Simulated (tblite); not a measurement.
# CH5FSn (SMILES [CH3][SnH2][F]) at GFN2-xTB

What is the electronic atomisation energy of CH5FSn at GFN2-xTB? 

The results are computed with tblite 0.8.0.

17 further runs of the same task are left out: 17 set aside as unsound or not needed.

### Step 1. The molecule

The species is CH5FSn (8 atoms), meant as a singlet with charge 0. As SMILES, `[CH3][SnH2][F]`. The shape is that of a PBE0-D4/def2-TZVP optimisation.

Bond lengths: C1–Sn2 2.124 Å, Sn2–F3 1.932 Å, C1–H4 1.090 Å, C1–H5 1.090 Å, C1–H6 1.091 Å, Sn2–H7 1.706 Å, Sn2–H8 1.706 Å. Some angles: C1–Sn2–F3 104.3°, C1–Sn2–H7 114.7°, C1–Sn2–H8 114.7°, F3–Sn2–H7 104.3°, F3–Sn2–H8 104.3°, Sn2–C1–H4 109.4°, Sn2–C1–H5 109.3°, Sn2–C1–H6 110.4°, H7–Sn2–H8 112.9°, H4–C1–H5 109.3°.

### Step 2. Energy and forces at GFN2-xTB

Contents of molecule.xyz:

```xyz
8

C     -0.890200     0.708200    -0.186700
Sn     0.793700    -0.509100     0.253600
F      0.721900    -1.917900    -1.065900
H     -0.791700     1.111800    -1.193900
H     -1.795800     0.105100    -0.127100
H     -0.959800     1.531700     0.525100
H      0.710200    -1.326500     1.748800
H      2.303900     0.239500    -0.009800
```

Contents of job.py:

```python
import json
import numpy as np
from tblite.interface import Calculator
from tblite.interface import symbols_to_numbers

symbols = list(map(str, np.loadtxt("molecule.xyz", skiprows=2, usecols=0, dtype=str, ndmin=1)))
numbers = np.array(symbols_to_numbers(symbols))
positions = np.loadtxt("molecule.xyz", skiprows=2, usecols=(1, 2, 3), ndmin=2) / 0.52917721

tb = Calculator("GFN2-xTB", numbers, positions, charge=0, uhf=0)
tb.set("verbosity", 0)
tb.set("accuracy", 0.1)
tb.add("spin-polarization", 1.0)
wfn = tb.singlepoint()

print(f"E(total): {wfn.get('energy') * 627.5095:.8f} kcal/mol")
eps = np.atleast_2d(wfn.get("orbital-energies")) * 27.211386
occ = np.atleast_2d(wfn.get("orbital-occupations"))
filled = occ.sum(axis=0) if eps.shape[0] == 1 else occ[0]
homo = np.nonzero(filled > 0.5)[0].max()
print("  MO   occupation   energy/eV")
for i in range(max(0, homo - 4), min(eps.shape[1], homo + 5)):
    print(f"{i + 1:4d} {filled[i]:10.4f} {eps[0, i]:12.4f}")
mu = wfn.get("dipole") * 2.541746
print(f"dipole: {np.linalg.norm(mu):.4f} D, components " + " ".join(f"{c:.4f}" for c in mu))
q = wfn.get("charges")
g = wfn.get("gradient")
print("atom     charge      dE/dx        dE/dy        dE/dz   (Eh/bohr)")
for i, s in enumerate(symbols):
    print(f"{s:<2}{i + 1:<3} {q[i]:9.4f} {g[i, 0]:12.7f} {g[i, 1]:12.7f} {g[i, 2]:12.7f}")
print(f"gradient norm {np.linalg.norm(g):.6f} Eh/bohr")
out = {k: np.asarray(wfn.get(k)).tolist() for k in ("energy", "gradient", "charges", "dipole", "orbital-energies", "orbital-occupations")}
out.update(symbols=symbols, positions=(positions * 0.529177210903).tolist())
json.dump(out, open("results.json", "w"))
```

Launch:

```console
python job.py
```

What it wrote:

```text
E(total): -7223.00731226 kcal/mol
  MO   occupation   energy/eV
   6     1.0000     -12.7026
   7     1.0000     -12.6623
   8     1.0000     -12.6168
   9     1.0000     -12.0606
  10     1.0000     -11.8037
  11     0.0000      -6.0094
  12     0.0000      -4.0793
  13     0.0000      -3.5196
  14     0.0000      -3.2548
dipole: 3.9867 D, components -1.1827 3.3119 1.8780
atom     charge      dE/dx        dE/dy        dE/dz   (Eh/bohr)
C 1     -0.1345    0.0067547   -0.0053020    0.0011380
Sn2      0.2604   -0.0055730   -0.0027103   -0.0074421
F 3     -0.3193   -0.0006402    0.0026939    0.0018229
H 4      0.0664    0.0012204    0.0006736   -0.0021383
H 5      0.0669   -0.0014830   -0.0020623    0.0006921
H 6      0.0505    0.0003831    0.0027545    0.0029973
H 7      0.0047   -0.0022342    0.0001065    0.0035777
H 8      0.0048    0.0015721    0.0038462   -0.0006476
gradient norm 0.015667 Eh/bohr
```

Wall time 0.23 s (1 thread of Intel Xeon at 2.70GHz, shared host).

### Step 3. The C atom: the energy at GFN2-xTB

Contents of job.py:

```python
"""GFN2-xTB single point with ASE"""
import json
import numpy as np
from ase import Atoms
from ase.units import Bohr
from tblite.ase import TBLite
from ase.units import kJ, mol as mol_
from ase.units import Debye

system = Atoms(["C"], positions=Bohr * np.array([
    [0.000000, 0.000000, 0.000000],
]))
start = system.get_positions()

system.calc = TBLite(
    method="GFN2-xTB",
    charge=0,
    multiplicity=3,
    accuracy=0.1,
    spin_polarization=1.0,
)
print(f"Potential energy: {system.get_potential_energy() / (kJ / mol_):.6f} kJ/mol")
print(f"Dipole: {np.linalg.norm(system.get_dipole_moment()) / Debye:.4f} D")
print("Charges:", np.round(system.get_charges(), 4))
json.dump(dict(energy=system.get_potential_energy(), forces=system.get_forces().tolist(), dipole=system.get_dipole_moment().tolist(), charges=system.get_charges().tolist(),
               symbols=system.get_chemical_symbols(), start=start.tolist(), final=system.positions.tolist()), open("results.json", "w"))
```

Run the same way, it converges to -1.83865 Eh (log not shown).

### Step 4. The F atom: the energy at GFN2-xTB

Contents of geom.xyz:

```xyz
1

F      0.000000     0.000000     0.000000
```

Contents of job.py:

```python
"""GFN2-xTB single point"""
import json
import numpy as np
from tblite.interface import Calculator
from tblite.interface import symbols_to_numbers

symbols = list(map(str, np.loadtxt("geom.xyz", skiprows=2, usecols=0, dtype=str, ndmin=1)))
numbers = np.array(symbols_to_numbers(symbols))
positions = np.loadtxt("geom.xyz", skiprows=2, usecols=(1, 2, 3), ndmin=2) / 0.52917721

xtb = Calculator("GFN2-xTB", numbers, positions, charge=0, uhf=1)
xtb.set("verbosity", 0)
xtb.set("accuracy", 0.1)
xtb.add("spin-polarization", 1.0)
wfn = xtb.singlepoint()

print(f"Total energy: {wfn.get('energy') * 627.5095:.8f} kcal/mol")
eps = np.atleast_2d(wfn.get("orbital-energies")) * 27.211386
occ = np.atleast_2d(wfn.get("orbital-occupations"))
filled = occ.sum(axis=0) if eps.shape[0] == 1 else occ[0]
homo = np.nonzero(filled > 0.5)[0].max()
print("  MO   occupation   energy/eV")
for i in range(max(0, homo - 4), min(eps.shape[1], homo + 5)):
    print(f"{i + 1:4d} {filled[i]:10.4f} {eps[0, i]:12.4f}")
mu = wfn.get("dipole") * 2.541746
print(f"Dipole moment: {np.linalg.norm(mu):.4f} D, components " + " ".join(f"{c:.4f}" for c in mu))
q = wfn.get("charges")
print("Charges:", " ".join(f"{s}{i + 1}={c:+.4f}" for i, (s, c) in enumerate(zip(symbols, q))))
out = {k: np.asarray(wfn.get(k)).tolist() for k in ("energy", "gradient", "charges", "dipole", "orbital-energies", "orbital-occupations")}
out.update(symbols=symbols, positions=(positions * 0.529177210903).tolist())
json.dump(out, open("results.json", "w"))
```

Run the same way, it converges to -4.63430 Eh (log not shown).

### Step 5. The H atom: the energy at GFN2-xTB

Contents of calc.py:

```python
import json
import numpy as np
from tblite.interface import Calculator

symbols = ["H"]
numbers = np.array([1])
positions = np.array([  # bohr
    [0.000000, 0.000000, 0.000000],
])

tb = Calculator("GFN2-xTB", numbers, positions, charge=0, uhf=1)
tb.set("accuracy", 0.1)
tb.add("spin-polarization", 1.0)
result = tb.singlepoint()

print(f"Energy: {result.get('energy') * 2625.4996:.8f} kJ/mol")
eps = np.atleast_2d(result.get("orbital-energies")) * 27.211386
occ = np.atleast_2d(result.get("orbital-occupations"))
filled = occ.sum(axis=0) if eps.shape[0] == 1 else occ[0]
homo = np.nonzero(filled > 0.5)[0].max()
print("  MO   occupation   energy/eV")
for i in range(max(0, homo - 4), min(eps.shape[1], homo + 5)):
    print(f"{i + 1:4d} {filled[i]:10.4f} {eps[0, i]:12.4f}")
mu = result.get("dipole") * 2.541746
print(f"Dipole moment: {np.linalg.norm(mu):.4f} D, components " + " ".join(f"{c:.4f}" for c in mu))
q = result.get("charges")
print("Charges:", " ".join(f"{s}{i + 1}={c:+.4f}" for i, (s, c) in enumerate(zip(symbols, q))))
out = {k: np.asarray(result.get(k)).tolist() for k in ("energy", "gradient", "charges", "dipole", "orbital-energies", "orbital-occupations")}
out.update(symbols=symbols, positions=(positions * 0.529177210903).tolist())
json.dump(out, open("results.json", "w"))
```

Run the same way, it converges to -0.42930 Eh (log not shown).

### Step 6. The Sn atom: a single-point energy at GFN2-xTB

Contents of start.xyz:

```xyz
1

Sn     0.000000     0.000000     0.000000
```

Contents of run.py:

```python
import json
import numpy as np
from tblite.interface import Calculator
from tblite.interface import symbols_to_numbers

symbols = list(map(str, np.loadtxt("start.xyz", skiprows=2, usecols=0, dtype=str, ndmin=1)))
numbers = np.array(symbols_to_numbers(symbols))
positions = np.loadtxt("start.xyz", skiprows=2, usecols=(1, 2, 3), ndmin=2) / 0.529177210903

tb = Calculator("GFN2-xTB", numbers, positions, charge=0, uhf=2)
tb.set("verbosity", 0)
tb.set("accuracy", 0.1)
tb.add("spin-polarization", 1.0)
res = tb.singlepoint()

print(f"total energy: {res.get('energy'):.8f} Eh")
eps = np.atleast_2d(res.get("orbital-energies")) * 27.211386
occ = np.atleast_2d(res.get("orbital-occupations"))
filled = occ.sum(axis=0) if eps.shape[0] == 1 else occ[0]
homo = np.nonzero(filled > 0.5)[0].max()
print("  MO   occupation   energy/eV")
for i in range(max(0, homo - 4), min(eps.shape[1], homo + 5)):
    print(f"{i + 1:4d} {filled[i]:10.4f} {eps[0, i]:12.4f}")
mu = res.get("dipole") * 2.541746
print(f"|mu|: {np.linalg.norm(mu):.4f} D, components " + " ".join(f"{c:.4f}" for c in mu))
q = res.get("charges")
print("Charges:", " ".join(f"{s}{i + 1}={c:+.4f}" for i, (s, c) in enumerate(zip(symbols, q))))
out = {k: np.asarray(res.get(k)).tolist() for k in ("energy", "gradient", "charges", "dipole", "orbital-energies", "orbital-occupations")}
out.update(symbols=symbols, positions=(positions * 0.529177210903).tolist())
json.dump(out, open("results.json", "w"))
```

Run the same way, it converges to -2.03443 Eh (log not shown).

### Step 7. Summary of results

At GFN2-xTB:

| quantity | value |
| --- | --- |
| molecule: total energy | -11.51059 Eh |
| molecule: dipole moment | 3.99 D |
| molecule: HOMO energy | -11.80 eV |
| molecule: LUMO energy | -6.01 eV |
| molecule: HOMO–LUMO gap | 5.79 eV |
| molecule: largest force on an atom | 0.498 eV/Å |
| C atom: total energy | -1.83865 Eh |
| C atom: dipole moment | 0.00 D |
| C atom: largest force on an atom | 0.000 eV/Å |
| F atom: total energy | -4.63430 Eh |
| F atom: dipole moment | 0.00 D |
| F atom: HOMO energy (as the program lists it) | -16.56 eV |
| F atom: largest force on an atom | 0.000 eV/Å |
| H atom: total energy | -0.42930 Eh |
| H atom: dipole moment | 0.00 D |
| H atom: HOMO energy (as the program lists it) | -12.66 eV |
| H atom: largest force on an atom | 0.000 eV/Å |
| Sn atom: total energy | -2.03443 Eh |
| Sn atom: dipole moment | 0.00 D |
| Sn atom: HOMO energy (as the program lists it) | -8.00 eV |
| Sn atom: LUMO energy (as the program lists it) | -2.57 eV |
| Sn atom: largest force on an atom | 0.000 eV/Å |
| electronic atomisation energy | 23.313 eV |

In words: Taking the molecule apart into free atoms costs 23.31 eV (2249 kJ/mol), before zero-point energy and without spin-orbit coupling. The largest force (molecule) is 0.50 eV/Å: the shape isn't a stationary point for this species at this level. Tight-binding and semi-empirical models aren't fitted to free atoms, so this value can be far from the true one. Mulliken charges (molecule) run from -0.32 on F3 to +0.26 on Sn2.
